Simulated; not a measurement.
# AlCl2H3OSi: molecular dynamics

Purpose: to follow the molecule's vibrations and see whether its bonds hold. The start is relaxed first. Runs: 150 steps of 0.5 fs at constant energy, with velocities drawn for 700 K; 40 steps of 2 fs at constant energy, with velocities drawn for 300 K.

All numbers below are computed with an electronic-structure code (RKS PBE-D4/def2-SVP).

### Step 1. The structure to begin with

Bond lengths: Al1–O2 1.780 Å, O2–Si3 1.680 Å, Si3–H4 1.460 Å, Si3–H5 1.460 Å, Si3–H6 1.460 Å, Al1–Cl7 2.230 Å, Al1–Cl8 2.230 Å. Angles: Al1–O2–Si3 125.0°, O2–Al1–Cl7 120.0°, O2–Al1–Cl8 120.0°, Cl7–Al1–Cl8 120.0°, O2–Si3–H4 109.5°, O2–Si3–H5 109.5°, O2–Si3–H6 109.5°, H4–Si3–H5 109.4°, H4–Si3–H6 109.4°, H5–Si3–H6 109.4°.

Structure file:

```xyz
8

Al    0.0000    0.0000    0.0000
O     0.0000    0.0000    1.7800
Si   -1.3147   -0.4067    2.7436
H    -2.2390   -1.2403    1.9804
H    -0.8506   -1.1432    3.9157
H    -1.9987    0.8095    3.1733
Cl    1.9312    0.0000   -1.1150
Cl   -1.9312    0.0000   -1.1150
```

### Step 2. Relaxing the start

Contents of input.yaml:

```yaml
crystal:
  periodic: [false, false, false]
  atoms:
    - { symbol: Al, position_ang: [0.0, 0.0, 0.0] }
    - { symbol: O, position_ang: [0.0, 0.0, 1.78] }
    - { symbol: Si, position_ang: [-1.3147, -0.4067, 2.7436] }
    - { symbol: H, position_ang: [-2.239, -1.2403, 1.9804] }
    - { symbol: H, position_ang: [-0.8506, -1.1432, 3.9157] }
    - { symbol: H, position_ang: [-1.9987, 0.8095, 3.1733] }
    - { symbol: Cl, position_ang: [1.9312, 0.0, -1.115] }
    - { symbol: Cl, position_ang: [-1.9312, 0.0, -1.115] }
basis:
  gaussian: { orbitals: def2-SVP }
hamiltonian:
  xc: pbe
  dispersion: d4
relax:
  f_tol: 0.02
  max_steps: 40
output:
  orbitals: {}
```

Run with:

```bash
$ dft run input.yaml --threads 2 --pin off --max-ram 3072MiB --backend cpu --events-out ev --progress --plain --runs-dir out
```

Output (excerpt; [...] marks lines left out):

```text
Warning: RAYON_NUM_THREADS=2 ignored (pool sized by the plan → 2); use --threads N
[...]
Functional definition: PBE
[...]
1096 factors; their error is unknown
[...]
mean field -41586.92661006 eV, -1528.2913642886 hartree, gradient 5.7e-5 eV, S^2 0.000000; 0 other end points of the search recorded, 0 dependent functions left out
[...]
reference -41586.92665000 eV, -1528.2913657561 hartree; 36, 36 occupied and 65, 65 virtual orbitals, 1096 factors
relax step   1: F+E_penalty+E_count = -41587.14482664 eV  Δ(F+E_penalty+E_count) = +0.000e0 eV  max|allowed force component| = 2.005e0 eV/Å  Δτ_max = 0.0000 Å  (26 SCF iters, accepted)
[...]
relax step   3: F+E_penalty+E_count = -41587.56268782 eV  Δ(F+E_penalty+E_count) = -4.547e-2 eV  max|allowed force component| = 2.933e-1 eV/Å  Δτ_max = 0.0586 Å  (26 SCF iters, accepted)
[...]
relax step   5: F+E_penalty+E_count = -41587.59867331 eV  Δ(F+E_penalty+E_count) = -2.279e-2 eV  max|allowed force component| = 3.542e-1 eV/Å  Δτ_max = 0.1950 Å  (26 SCF iters, accepted)
[...]
relax step   7: F+E_penalty+E_count = -41587.61274939 eV  Δ(F+E_penalty+E_count) = -1.408e-2 eV  max|allowed force component| = 1.859e-1 eV/Å  Δτ_max = 0.0631 Å  (27 SCF iters, accepted)
[...]
relax step   9: F+E_penalty+E_count = -41587.62781319 eV  Δ(F+E_penalty+E_count) = -5.892e-3 eV  max|allowed force component| = 1.022e-1 eV/Å  Δτ_max = 0.1464 Å  (26 SCF iters, accepted)
[...]
relax step  10: F+E_penalty+E_count = -41587.63298756 eV  Δ(F+E_penalty+E_count) = -5.174e-3 eV  max|allowed force component| = 2.480e-2 eV/Å  Δτ_max = 0.0956 Å  (27 SCF iters, accepted)
[...]
relax step  11: F+E_penalty+E_count = -41587.63429701 eV  Δ(F+E_penalty+E_count) = -1.309e-3 eV  max|allowed force component| = 8.517e-3 eV/Å  Δτ_max = 0.0539 Å  (26 SCF iters, accepted)
[...]
1096 factors; their error is unknown
mean field -41587.41689511 eV, -1528.3093819318 hartree, gradient 1.4e-5 eV, S^2 0.000000; 0 other end points of the search recorded, 0 dependent functions left out
[...]
```

### Step 3. The output, continued: start relaxed

The log, continued (excerpt; [...] marks lines left out):

```text
reference -41587.41693576 eV, -1528.3093834254 hartree; 36, 36 occupied and 65, 65 virtual orbitals, 1096 factors
relax step  12: F+E_penalty+E_count = -41587.63081575 eV  Δ(F+E_penalty+E_count) = +3.481e-3 eV  max|allowed force component| = 1.789e-1 eV/Å  Δτ_max = 0.1966 Å  (32 SCF iters, rejected (line search))
[...]
relax step  18: F+E_penalty+E_count = -41587.63646791 eV  Δ(F+E_penalty+E_count) = -4.133e-5 eV  max|allowed force component| = 3.598e-2 eV/Å  Δτ_max = 0.0716 Å  (27 SCF iters, accepted)
[...]
relax step  19: F+E_penalty+E_count = -41587.63656346 eV  Δ(F+E_penalty+E_count) = -9.555e-5 eV  max|allowed force component| = 1.853e-2 eV/Å  Δτ_max = 0.0178 Å  (27 SCF iters, accepted)
1096 factors; their error is unknown
[...]
mean field -41587.42193196 eV, -1528.3095670327 hartree, gradient 1.3e-5 eV, S^2 0.000000; 1 other end points of the search recorded, 0 dependent functions left out
[...]
reference -41587.42197252 eV, -1528.3095685230 hartree; 36, 36 occupied and 65, 65 virtual orbitals, 1096 factors
Total energy: -41587.63660402 eV, -1528.3174560851 hartree
Atom 0 at    -0.128302    -0.003668    -0.249054 Å, force     0.010604    -0.000943     0.016494 eV/Å
Atom 1 at    -0.755041    -0.214011     1.304911 Å, force    -0.001130    -0.001599    -0.001353 eV/Å
Atom 2 at    -1.370615    -0.451387     2.836186 Å, force    -0.001853    -0.004129    -0.007022 eV/Å
Atom 3 at    -2.574591    -1.351859     2.769082 Å, force     0.012674     0.008066    -0.000206 eV/Å
Atom 4 at    -0.328070    -1.089018     3.713746 Å, force    -0.005626     0.002769    -0.004651 eV/Å
Atom 5 at    -1.773846     0.871572     3.427554 Å, force     0.001728    -0.003489    -0.001891 eV/Å
Atom 6 at     1.940798     0.152350    -0.540355 Å, force    -0.018532    -0.001048     0.000250 eV/Å
Atom 7 at    -1.413332     0.105321    -1.899071 Å, force     0.002134     0.000372    -0.001622 eV/Å
Dipole moment:    -0.080495    -0.030231     0.198324 e Å
```

Run time: 39 s. Hardware: 2 threads of Arm Neoverse V2, shared host; peak memory 0.15 GiB.

Relaxation path:

```csv
step,energy from step 1 (eV),largest force component (eV/Å)
1,0.0000,2.0051
2,-0.3724,1.0220
3,-0.4179,0.2933
4,-0.4311,0.2663
5,-0.4538,0.3542
6x,-0.4537,0.4484
7,-0.4679,0.1859
8,-0.4771,0.0896
9,-0.4830,0.1022
10,-0.4882,0.0248
11,-0.4895,0.0085
12x,-0.4860,0.1789
13,-0.4903,0.0693
14,-0.4905,0.0793
15,-0.4909,0.0640
16,-0.4914,0.0027
17,-0.4916,0.0136
18,-0.4916,0.0360
19,-0.4917,0.0185
```

Step 1 is the start. 2 steps were tried and not accepted (marked x).

After: Bond lengths: Al1–O2 1.689 Å, O2–Si3 1.667 Å, Si3–H4 1.505 Å, Si3–H5 1.505 Å, Si3–H6 1.504 Å, Al1–Cl7 2.095 Å, Al1–Cl8 2.094 Å. Angles: Al1–O2–Si3 179.0°, O2–Al1–Cl7 120.2°, O2–Al1–Cl8 120.2°, Cl7–Al1–Cl8 119.5°, O2–Si3–H4 109.9°, O2–Si3–H5 109.9°, O2–Si3–H6 109.6°, H4–Si3–H5 109.1°, H4–Si3–H6 109.2°, H5–Si3–H6 109.2°.

### Step 4. Run 1

150 steps of 0.5 fs at constant energy, with velocities drawn for 700 K, from the relaxed start. H is given a mass of 2.014 u.

Contents of input.yaml:

```yaml
crystal:
  periodic: [false, false, false]
  atoms:
    - { symbol: Al, position_ang: [-0.128302, -0.003668, -0.249054] }
    - { symbol: O, position_ang: [-0.755041, -0.214011, 1.304911] }
    - { symbol: Si, position_ang: [-1.370615, -0.451387, 2.836186] }
    - { symbol: H, position_ang: [-2.574591, -1.351859, 2.769082] }
    - { symbol: H, position_ang: [-0.32807, -1.089018, 3.713746] }
    - { symbol: H, position_ang: [-1.773846, 0.871572, 3.427554] }
    - { symbol: Cl, position_ang: [1.940798, 0.15235, -0.540355] }
    - { symbol: Cl, position_ang: [-1.413332, 0.105321, -1.899071] }
basis:
  gaussian: { orbitals: def2-SVP }
hamiltonian:
  xc: pbe
  dispersion: d4
md:
  timestep: 0.5
  n_steps: 150
  ensemble: nve
  temperature: 700.0
  initial_velocities: maxwell_boltzmann
  seed: 62459
  masses: [{ species: H, mass: 2.014 }]
```

Run with:

```bash
$ dft run input.yaml --threads 2 --pin off --max-ram 3072MiB --backend cpu --events-out ev --progress --plain --runs-dir out
```

Output (excerpt; [...] marks lines left out):

```text
Warning: RAYON_NUM_THREADS=2 ignored (pool sized by the plan → 2); use --threads N
[...]
[... 1 set-up line as earlier in the session ...]
[...]
1096 factors; their error is unknown
[...]
mean field -41587.42190095 eV, -1528.3095658929 hartree, gradient 6.0e-5 eV, S^2 0.000000; 0 other end points of the search recorded, 0 dependent functions left out
[...]
reference -41587.42194138 eV, -1528.3095673785 hartree; 36, 36 occupied and 65, 65 virtual orbitals, 1096 factors
md step     0: t =     0.00 fs  T =   700.0 K  F+E_penalty+E_count = -41587.63653243 eV  E_kin = 0.542892 eV  conserved = -41587.09364044 eV  (24 SCF iters)
[...]
md step    18: t =     9.00 fs  T =   309.2 K  F+E_penalty+E_count = -41587.33230452 eV  E_kin = 0.239787 eV  conserved = -41587.09251751 eV  (28 SCF iters)
[...]
md step    36: t =    18.00 fs  T =   141.9 K  F+E_penalty+E_count = -41587.20188175 eV  E_kin = 0.110015 eV  conserved = -41587.09186712 eV  (21 SCF iters)
[...]
md step    54: t =    27.00 fs  T =   235.1 K  F+E_penalty+E_count = -41587.27485369 eV  E_kin = 0.182362 eV  conserved = -41587.09249166 eV  (30 SCF iters)
[...]
md step    72: t =    36.00 fs  T =   471.8 K  F+E_penalty+E_count = -41587.45956300 eV  E_kin = 0.365941 eV  conserved = -41587.09362188 eV  (29 SCF iters)
md step    73: t =    36.50 fs  T =   451.0 K  F+E_penalty+E_count = -41587.44345659 eV  E_kin = 0.349796 eV  conserved = -41587.09366026 eV  (29 SCF iters)
md step    74: t =    37.00 fs  T =   415.0 K  F+E_penalty+E_count = -41587.41549391 eV  E_kin = 0.321887 eV  conserved = -41587.09360689 eV  (28 SCF iters)
```

### Step 5. The output, continued: dynamics from the start

The log, continued (excerpt; [...] marks lines left out):

```text
md step    75: t =    37.50 fs  T =   365.6 K  F+E_penalty+E_count = -41587.37698886 eV  E_kin = 0.283545 eV  conserved = -41587.09344376 eV  (29 SCF iters)
[...]
md step    94: t =    47.00 fs  T =   328.8 K  F+E_penalty+E_count = -41587.34790214 eV  E_kin = 0.255008 eV  conserved = -41587.09289397 eV  (28 SCF iters)
[...]
md step   113: t =    56.50 fs  T =   482.7 K  F+E_penalty+E_count = -41587.46752002 eV  E_kin = 0.374380 eV  conserved = -41587.09314029 eV  (28 SCF iters)
[...]
md step   132: t =    66.00 fs  T =   471.7 K  F+E_penalty+E_count = -41587.45941331 eV  E_kin = 0.365852 eV  conserved = -41587.09356173 eV  (27 SCF iters)
[...]
md step   149: t =    74.50 fs  T =   196.6 K  F+E_penalty+E_count = -41587.24490783 eV  E_kin = 0.152473 eV  conserved = -41587.09243444 eV  (28 SCF iters)
[...]
md step   150: t =    75.00 fs  T =   214.1 K  F+E_penalty+E_count = -41587.25847017 eV  E_kin = 0.166021 eV  conserved = -41587.09244918 eV  (26 SCF iters)
Total energy: -41587.25851136 eV, -1528.3035614363 hartree
Atom 0 at    -0.171788    -0.018260    -0.312949 Å, force     0.098770    -0.217780     1.319890 eV/Å
Atom 1 at    -0.722606    -0.335420     1.257886 Å, force    -0.662270     0.186437     0.712785 eV/Å
Atom 2 at    -1.303202    -0.423501     2.840706 Å, force     0.001899     1.260489     0.606758 eV/Å
Atom 3 at    -2.641773    -1.134157     2.915002 Å, force     0.226553     0.042052    -0.147438 eV/Å
Atom 4 at    -0.257271    -1.189709     3.645214 Å, force    -0.301711     0.221727    -0.112160 eV/Å
Atom 5 at    -1.585616     1.071547     3.601097 Å, force     0.489832    -1.708780    -1.110952 eV/Å
Atom 6 at     1.861412     0.169145    -0.454737 Å, force     0.967834     0.127344    -0.242431 eV/Å
Atom 7 at    -1.379793     0.114324    -1.932672 Å, force    -0.820906     0.088512    -1.026453 eV/Å
Dipole moment:    -0.112896    -0.033145     0.039851 e Å
```

It took 4 min on 2 threads of Arm Neoverse V2, shared host; peak memory 0.14 GiB.

### Step 6. Frames and traces

One step in 6; energies are changes from step 0:

```csv
time (fs),T (K),potential energy change (meV/atom),total energy change (meV/atom)
0.0,700,0.0,0.00
3.0,505,19.0,0.11
6.0,287,40.2,0.16
9.0,309,38.0,0.14
12.0,477,21.7,0.06
15.0,387,30.4,0.03
18.0,142,54.3,0.22
21.0,424,26.7,0.01
24.0,447,24.6,0.06
27.0,235,45.2,0.14
30.0,188,49.8,0.15
33.0,355,33.5,0.11
36.0,472,22.1,0.00
39.0,185,50.1,0.15
42.0,201,48.5,0.12
45.0,413,27.9,0.02
48.0,262,42.6,0.12
51.0,153,53.2,0.15
54.0,278,41.0,0.13
57.0,513,18.1,0.04
60.0,437,25.5,0.04
63.0,247,44.1,0.19
66.0,472,22.1,0.01
69.0,402,29.0,0.09
72.0,211,47.5,0.15
75.0,214,47.3,0.15
```

time (fs), T (K) and a bar:
```
      0.0        700 ##############################
      3.5        458 ################
      6.5        273 ######
     10.0        363 ###########
     13.0        498 ###################
     16.5        216 ###
     19.5        253 #####
     23.0        492 ##################
     26.0        299 #######
     29.5        179 #
     32.5        319 ########
     36.0        472 #################
     39.0        185 #
     42.5        256 #####
     45.5        405 #############
     49.0        204 ##
     52.0        169 
     55.5        404 #############
     58.5        538 #####################
     62.0        254 #####
     65.0        401 #############
     68.5        435 ###############
     71.5        233 ####
     75.0        214 ###
```

(Continued in part 2 of 2.)
